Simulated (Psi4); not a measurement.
# HfHCl3O (SMILES Cl[Hf](Cl)(Cl)O): CCSD/def2-SVP (core potential), part 2 of 2

Psi4 1.11. The steps go on from the part before.

## (3) The distorted shape at the same level

The input, run.py:

```python
import psi4

psi4.set_memory(2200000000)
psi4.set_num_threads(1)
psi4.set_output_file('cl3hhfo.out', False)

m = psi4.geometry("""
Cl
Hf 1 2.6874
Cl 2 2.336802 1 109.73162
Cl 2 2.33681 3 109.72529 1 -120.63448
O 2 1.881468 3 109.21241 4 -119.68612
H 5 0.95258 3 140.23899 2 179.91475
symmetry c1
""")

psi4.set_options({
    'basis': 'def2-SVP',
    'puream': True,
    'e_convergence': 1e-09,
    'd_convergence': 1e-08,
    'scf_type': 'pk',
    'num_frozen_docc': 16,
})

result = psi4.energy("ccsd", molecule=m)
print(f'ccsd energy: {result:.10f} Eh')
for k, v in sorted(psi4.core.scalar_variables().items()):
    print(f'{k:45s} {v:18.10f}')
```

On the command line:

```console
$ python run.py
```

cl3hhfo.out:

```text
Psi4 1.11 release

   => Loading Basis Set <=

    Name: DEF2-SVP
    Role: ORBITAL
    Keyword: BASIS

    !!!  WARNING: ECP capability is in beta. Please check occupations closely.  !!!

         ---------------------------------------------------------
                                   SCF
                              RHF Reference
                        1 Threads,   2098 MiB Core
         ---------------------------------------------------------

  ==> Geometry <==

    Molecular point group: c1
    Full point group: C1

    Geometry (in Angstrom), charge = 0, multiplicity = 1:

       Center              X                  Y                   Z               Mass
    ------------   -----------------  -----------------  -----------------  -----------------
         CL          -0.129703891062     0.073929488136    -2.594760039554    34.968852682000
         HF          -0.129703891062     0.073929488136     0.092639960446   179.946557000000
         CL          -0.129703891062    -2.125665704743     0.881578852038    34.968852682000
         CL           1.762987441153     1.194742234730     0.881423380740    34.968852682000
         O           -1.673300399695     0.953718676849     0.711673591990    15.994914619570
         H           -2.455178092460     1.399142309691     1.024201538360     1.007825032230

  Running in c1 symmetry.

  Rotational constants: A =      0.04455  B =      0.03880  C =      0.02974 [cm^-1]
  Rotational constants: A =   1335.64501  B =   1163.26040  C =    891.51619 [MHz]
  Nuclear repulsion =  347.778888413957645

  Charge       = 0
  Multiplicity = 1
  Electrons    = 72
  Nalpha       = 36
  Nbeta        = 36

  ==> Algorithm <==

  SCF Algorithm Type is PK.
  DIIS enabled.
  MOM disabled.
  Fractional occupation disabled.
  Guess Type is SAD.
  Energy threshold   = 1.00e-09
  Density threshold  = 1.00e-08
  Integral threshold = 1.00e-12

  ==> Primary Basis <==

  Basis Set: DEF2-SVP
    Blend: DEF2-SVP
    Number of shells: 45
    Number of basis functions: 105
    Number of Cartesian functions: 114
    Spherical Harmonics?: true
    Max angular momentum: 3

  Core potential: DEF2-SVP
    Number of shells: 4
    Number of ECP primitives: 10
    Number of ECP core electrons: 60
    Max angular momentum: 3

  ==> Integral Setup <==

  Using in-core PK algorithm.
   Calculation information:
      Number of atoms:                   6
      Number of AO shells:              45
      Number of primitives:             90
      Number of atomic orbitals:       114
      Number of basis functions:       105

      Integral cutoff                 1.00e-12
      Number of threads:                 1

  Performing in-core PK
  Using 30974790 doubles for integral storage.
  We computed 380813 shell quartets total.
  Whereas there are 536130 unique shell quartets.

  ==> DiskJK: Disk-Based J/K Matrices <==

    J tasked:                  Yes
    K tasked:                  Yes
    wK tasked:                  No
    Memory [MiB]:             1573
    Schwarz Cutoff:          1E-12

  Minimum eigenvalue in the overlap matrix is 1.0723976087E-02.
  Reciprocal condition number of the overlap matrix is 2.6635697143E-03.
    Using symmetric orthogonalization.

  ==> Pre-Iterations <==

  SCF Guess: Superposition of Atomic Densities via on-the-fly atomic UHF (no occupation information).

   -------------------------
    Irrep   Nso     Nmo
   -------------------------
     A        105     105
   -------------------------
    Total     105     105
   -------------------------

  ==> Iterations <==

                        Total Energy        Delta E     RMS |[F,P]|

   @RHF iter SAD: -1500.05214305471986   -1.50005e+03   0.00000e+00
   @RHF iter   1: -1501.04948191053063   -9.97339e-01   5.75758e-03 DIIS/ADIIS
   @RHF iter   2: -1501.14227884501361   -9.27969e-02   4.51576e-03 DIIS/ADIIS
   @RHF iter   3: -1501.23686403523334   -9.45852e-02   3.87310e-04 DIIS/ADIIS
   @RHF iter   4: -1501.23804776606312   -1.18373e-03   1.14139e-04 DIIS/ADIIS
   @RHF iter   5: -1501.23817260957071   -1.24844e-04   3.54239e-05 DIIS
   @RHF iter   6: -1501.23818792886641   -1.53193e-05   1.23596e-05 DIIS
   @RHF iter   7: -1501.23819062996517   -2.70110e-06   3.55478e-06 DIIS
   @RHF iter   8: -1501.23819091497580   -2.85011e-07   9.49124e-07 DIIS
   @RHF iter   9: -1501.23819093218481   -1.72090e-08   2.32478e-07 DIIS
   @RHF iter  10: -1501.23819093317638   -9.91577e-10   6.20850e-08 DIIS
   @RHF iter  11: -1501.23819093325028   -7.38964e-11   1.86981e-08 DIIS
   @RHF iter  12: -1501.23819093326142   -1.11413e-11   5.06634e-09 DIIS
  Energy and wave function converged.

  ==> Post-Iterations <==

    Orbital Energies [Eh]
    ---------------------

    Doubly Occupied:

       1A   -104.808432     2A   -104.808416     3A   -104.759868
       4A    -20.607437     5A    -10.572571     6A    -10.572568
       7A    -10.518996     8A     -8.046474     9A     -8.046468
      10A     -8.044858    11A     -8.044851    12A     -8.044787
      13A     -8.044782    14A     -7.993026    15A     -7.991740
      16A     -7.991714    17A     -3.026324    18A     -1.717990
      19A     -1.700622    20A     -1.692982    21A     -1.326313
      22A     -1.095271    23A     -1.086676    24A     -1.025644
      25A     -0.754296    26A     -0.582849    27A     -0.578698
      28A     -0.548201    29A     -0.529350    30A     -0.508074
      31A     -0.494761    32A     -0.493592    33A     -0.480720
      34A     -0.467728    35A     -0.432271    36A     -0.431230

    Virtual:

      37A      0.054522    38A      0.056326    39A      0.068590
      40A      0.080223    41A      0.092387    42A      0.095864
      43A      0.114744    44A      0.121810    45A      0.125870
      46A      0.226350    47A      0.246766    48A      0.277831
      49A      0.280404    50A      0.307685    51A      0.309728
      52A      0.312808    53A      0.615140    54A      0.661863
      55A      0.686176    56A      0.735507    57A      0.773363
      58A      0.780555    59A      0.788566    60A      0.824420
      61A      0.851368    62A      0.860548    63A      0.876336
      64A      0.879628    65A      0.920602    66A      1.016740
      67A      1.031432    68A      1.031519    69A      1.044628
      70A      1.059556    71A      1.064886    72A      1.078324
      73A      1.083097    74A      1.084935    75A      1.128307
      76A      1.131265    77A      1.137100    78A      1.157749
      79A      1.198387    80A      1.231397    81A      1.232328
      82A      1.249256    83A      1.278381    84A      1.304544
      85A      1.323558    86A      1.328327    87A      1.344778
      88A      1.384023    89A      1.396552    90A      1.397806
      91A      1.440052    92A      1.573597    93A      1.623973
      94A      1.751627    95A      1.824997    96A      1.831800
      97A      2.023346    98A      2.622499    99A      2.940761
     100A      2.941932   101A      3.330455   102A      3.333601
     103A      4.108464   104A     71.937025   105A    706.908554

    Final Occupation by Irrep:
              A
    DOCC [    36 ]
    NA   [    36 ]
    NB   [    36 ]

  @RHF Final Energy: -1501.23819093326142

   => Energetics <=

    Nuclear Repulsion Energy =            347.7788884139576453
    One-Electron Energy =               -2782.2929992162617054
    Two-Electron Energy =                 933.2759198690425819
    Total Energy =                      -1501.2381909332614214

Computation Completed

Properties will be evaluated at   0.000000,   0.000000,   0.000000 [a0]

Properties computed using the SCF density matrix

 Multipole Moments:

 ------------------------------------------------------------------------------------
     Multipole            Electronic (a.u.)      Nuclear  (a.u.)        Total (a.u.)
 ------------------------------------------------------------------------------------

 L = 1.  Multiply by 2.5417464519 to convert [e a0] to [Debye]
 Dipole X            :        -16.3957807           15.4255060           -0.9702747
 Dipole Y            :          9.3454641           -8.7926162            0.5528479
 Dipole Z            :         13.1412698          -11.9253301            1.2159397
 Magnitude           :                                                    1.6509340

 ------------------------------------------------------------------------------------

	total time  =          3 seconds =       0.05 minutes
 MINTS: Wrapper to libmints.

   Calculation information:
      Number of threads:                 1
      Number of atoms:                   6
      Number of AO shells:              45
      Number of SO shells:              45
      Number of primitives:             90
      Number of atomic orbitals:       114
      Number of basis functions:       105

      Number of irreps:                  1
      Integral cutoff                 1.00e-12
      Number of functions per irrep: [ 105 ]

 OEINTS: Overlap, kinetic, potential, dipole, and quadrupole integrals
         stored in file 35.

      Computing two-electron integrals...done
      Computed 9882131 non-zero two-electron integrals.
        Stored in file 33.

	Wfn Parameters:
	--------------------
	Wavefunction         = CCSD
	Number of irreps     = 1
	Number of MOs        = 105
	Number of active MOs = 89
	AO-Basis             = NONE
	Semicanonical        = false
	Reference            = RHF
	Print Level          = 1

	IRREP	# MOs	# FZDC	# DOCC	# SOCC	# VIRT	# FZVR
	-----	-----	------	------	------	------	------
	 A	   105	    16	    20	    0	    69	    0
	Transforming integrals...
	IWL integrals will be deleted.
	(OO|OO)...
	Presorting SO-basis two-electron integrals.
	Sorting File: SO Ints (nn|nn) nbuckets = 1
	Constructing frozen core operators
	Starting first half-transformation.
	Sorting half-transformed integrals.
	First half integral transformation complete.
	Starting second half-transformation.
	Two-electron integral transformation complete.
	(OO|OV)...
	Starting second half-transformation.
	Two-electron integral transformation complete.
	(OO|VV)...
	Starting second half-transformation.
	Two-electron integral transformation complete.
	(OV|OO)...
	Starting first half-transformation.
	Sorting half-transformed integrals.
	First half integral transformation complete.
	Starting second half-transformation.
	Two-electron integral transformation complete.
	(OV|OV)...
	Starting second half-transformation.
	Two-electron integral transformation complete.
	(OV|VV)...
	Starting second half-transformation.
	Two-electron integral transformation complete.
	(VV|OO)...
	Starting first half-transformation.
	Sorting half-transformed integrals.
	First half integral transformation complete.
	Starting second half-transformation.
	Two-electron integral transformation complete.
	(VV|OV)...
	Starting second half-transformation.
	Two-electron integral transformation complete.
	(VV|VV)...
	Starting second half-transformation.
	Two-electron integral transformation complete.
	Frozen core energy     =  -1619.51921956275919

	Size of irrep 0 of <ab|cd> integrals:     22.667 (MW) /    181.337 (MB)
	Total:                                    22.667 (MW) /    181.337 (MB)

	Size of irrep 0 of <ia|bc> integrals:      6.570 (MW) /     52.561 (MB)
	Total:                                     6.570 (MW) /     52.561 (MB)

	Size of irrep 0 of tijab amplitudes:       1.904 (MW) /     15.235 (MB)
	Total:                                     1.904 (MW) /     15.235 (MB)

	Nuclear Rep. energy          =    347.77888841395765
	SCF energy                   =  -1501.23819093326142
	One-electron energy          =   -421.04853664509801
	Two-electron energy          =    191.55067686064137
	Reference energy             =  -1501.23819093325824

	total time  =          9 seconds =       0.15 minutes
            **************************
            *                        *
            *        CCENERGY        *
            *                        *
            **************************

    Nuclear Rep. energy (wfn)     =  347.778888413957645
    SCF energy          (wfn)     = -1501.238190933261421
    Reference energy    (file100) = -1501.238190933258238

    Input parameters:
    -----------------
    Wave function   =     CCSD
    Reference wfn   =     RHF
    Brueckner       =     No
    Memory (Mbytes) =     2200.0
    Maxiter         =     50
    R_Convergence   =     1.0e-07
    E_Convergence   =     1.0e-09
    Restart         =     Yes
    DIIS            =     Yes
    AO Basis        =     NONE
    ABCD            =     NEW
    Cache Level     =     2
    Cache Type      =     LOW
    Print Level     =     1
    Num. of threads =     1
    # Amps to Print =     10
    Print MP2 Amps? =     No
    Analyze T2 Amps =     No
    Print Pair Ener =     No
    Local CC        =     No
    SCS-MP2         =     False
    SCSN-MP2        =     False
    SCS-CCSD        =     False

MP2 correlation energy -0.7938916647369118
                Solving CC Amplitude Equations
                ------------------------------
  Iter             Energy              RMS        T1Diag      D1Diag    New D1Diag    D2Diag
  ----     ---------------------    ---------   ----------  ----------  ----------   --------
     0        -0.793891664736912    0.000e+00    0.000000    0.000000    0.000000    0.119327
     1        -0.802866128830776    1.070e-01    0.013988    0.042752    0.042752    0.121546
     2        -0.820267233173398    4.341e-02    0.012340    0.035871    0.035871    0.127020
     3        -0.826288038879879    1.856e-02    0.015102    0.044932    0.044932    0.129490
     4        -0.826107584122792    4.040e-03    0.015754    0.046916    0.046916    0.129896
     5        -0.825997225531384    1.590e-03    0.015929    0.047713    0.047713    0.129929
     6        -0.826013974779533    5.320e-04    0.016000    0.048014    0.048014    0.129933
     7        -0.826006971430605    2.045e-04    0.016011    0.048097    0.048097    0.129921
     8        -0.826004685894125    6.560e-05    0.016011    0.048110    0.048110    0.129917
     9        -0.826007248782359    2.305e-05    0.016011    0.048114    0.048114    0.129917
    10        -0.826006296133720    9.128e-06    0.016011    0.048113    0.048113    0.129916
    11        -0.826006175736794    3.746e-06    0.016011    0.048111    0.048111    0.129916
    12        -0.826006130793855    1.578e-06    0.016011    0.048111    0.048111    0.129915
    13        -0.826006142269633    5.497e-07    0.016011    0.048111    0.048111    0.129915
    14        -0.826006146688746    2.204e-07    0.016011    0.048111    0.048111    0.129915
    15        -0.826006153693402    8.451e-08    0.016011    0.048111    0.048111    0.129915
    16        -0.826006153811556    3.261e-08    0.016011    0.048111    0.048111    0.129915
    17        -0.826006153135980    1.343e-08    0.016011    0.048111    0.048111    0.129915

    Iterations converged.

    Largest TIA Amplitudes:
              9   5         0.0395869569
             10   4         0.0338278979
             15   1        -0.0251662131
             13   0         0.0234272660
             19   1        -0.0220669108
             13   2        -0.0209895227
             12   1        -0.0204954224
             17   0         0.0190666942
             10   3        -0.0184478103
             10   2        -0.0173947634

    Largest TIjAb Amplitudes:
      9   9   5   5        -0.0309124440
      8   8  25  25        -0.0281368024
     19  19  37  37        -0.0270450924
     18  18  37  37        -0.0268827878
     19  19  36  36        -0.0259243531
     18  18  36  36        -0.0258161963
     10  10   4   4        -0.0243724163
      9  10   5   4        -0.0194934368
     10   9   4   5        -0.0194934368
     19  19  34  34        -0.0194324414

    SCF energy       (wfn)                    = -1501.238190933261421
    Reference energy (file100)                = -1501.238190933258238

    Opposite-spin MP2 correlation energy      =   -0.567089330366350
    Same-spin MP2 correlation energy          =   -0.226802334370562
    Singles MP2 correlation energy            =   -0.000000000000000
    MP2 correlation energy                    =   -0.793891664736912
      * MP2 total energy                      = -1502.032082597995213

    Opposite-spin CCSD correlation energy     =   -0.616281268163048
    Same-spin CCSD correlation energy         =   -0.209724884972931
    Singles CCSD correlation energy           =    0.000000000000000
    CCSD correlation energy                   =   -0.826006153135980
      * CCSD total energy                     = -1502.064197086394188
```

On the terminal:

```text
ccsd energy: -1502.0641970864 Eh
CC D1 DIAGNOSTIC                                    0.0481110749
CC D2 DIAGNOSTIC                                    0.1299154090
CC NEW D1 DIAGNOSTIC                                0.0481110749
CC T1 DIAGNOSTIC                                    0.0160110734
CCSD CORRELATION ENERGY                            -0.8260061531
CCSD DOUBLES ENERGY                                -0.8260061531
CCSD ITERATIONS                                    17.0000000000
CCSD OPPOSITE-SPIN CORRELATION ENERGY              -0.6162812682
CCSD SAME-SPIN CORRELATION ENERGY                  -0.2097248850
CCSD SINGLES ENERGY                                 0.0000000000
CCSD TOTAL ENERGY                               -1502.0641970864
CURRENT CORRELATION ENERGY                         -0.8260061531
CURRENT ENERGY                                  -1502.0641970864
CURRENT REFERENCE ENERGY                        -1501.2381909333
DD SOLVATION ENERGY                                 0.0000000000
HF KINETIC ENERGY                                1469.4521909244
HF POTENTIAL ENERGY                             -2970.6903818576
HF TOTAL ENERGY                                 -1501.2381909333
HF VIRIAL RATIO                                     2.0216311903
MP2 CORRELATION ENERGY                             -0.7938916647
MP2 DOUBLES ENERGY                                 -0.7938916647
MP2 OPPOSITE-SPIN CORRELATION ENERGY               -0.5670893304
MP2 SAME-SPIN CORRELATION ENERGY                   -0.2268023344
MP2 SINGLES ENERGY                                 -0.0000000000
MP2 TOTAL ENERGY                                -1502.0320825980
NUCLEAR REPULSION ENERGY                          347.7788884140
ONE-ELECTRON ENERGY                             -2782.2929992163
PCM POLARIZATION ENERGY                             0.0000000000
PE ENERGY                                           0.0000000000
SCF ITERATION ENERGY                            -1501.2381909333
SCF ITERATIONS                                     12.0000000000
SCF TOTAL ENERGY                                -1501.2381909333
TWO-ELECTRON ENERGY                               933.2759198690
```

Wall time 71 s (1 thread of AMD EPYC 7R43 (Zen 3), shared host); peak memory 0.86 GiB.

## (4) Summary of results

What follows sums up all 2 parts.

Level: CCSD/def2-SVP (core potential), 16 core orbitals frozen.

| quantity | value |
| --- | --- |
| first shape: total energy | -1502.08704 Eh |
| first shape: HOMO energy (Hartree–Fock orbitals) | -12.57 eV |
| first shape: LUMO energy (Hartree–Fock orbitals) | 1.97 eV |
| first shape: HOMO–LUMO gap (Hartree–Fock orbitals) | 14.54 eV |
| first shape: correlation energy (16 core orbitals frozen) | -830.4 mEh |
| first shape: T1 diagnostic | 0.015 |
| distorted shape: total energy | -1502.06420 Eh |
| distorted shape: HOMO energy (Hartree–Fock orbitals) | -11.73 eV |
| distorted shape: LUMO energy (Hartree–Fock orbitals) | 1.48 eV |
| distorted shape: HOMO–LUMO gap (Hartree–Fock orbitals) | 13.22 eV |
| distorted shape: correlation energy (16 core orbitals frozen) | -826.0 mEh |
| distorted shape: T1 diagnostic | 0.016 |
| energy change with the Cl1–Hf2 bond stretched from 2.337 to 2.687 Å | 0.622 eV |

In words: With the Cl1–Hf2 bond stretched from 2.337 to 2.687 Å the energy rises by 0.62 eV (60.0 kJ/mol). The first shape isn't relaxed at this level, so the change isn't measured from a minimum.
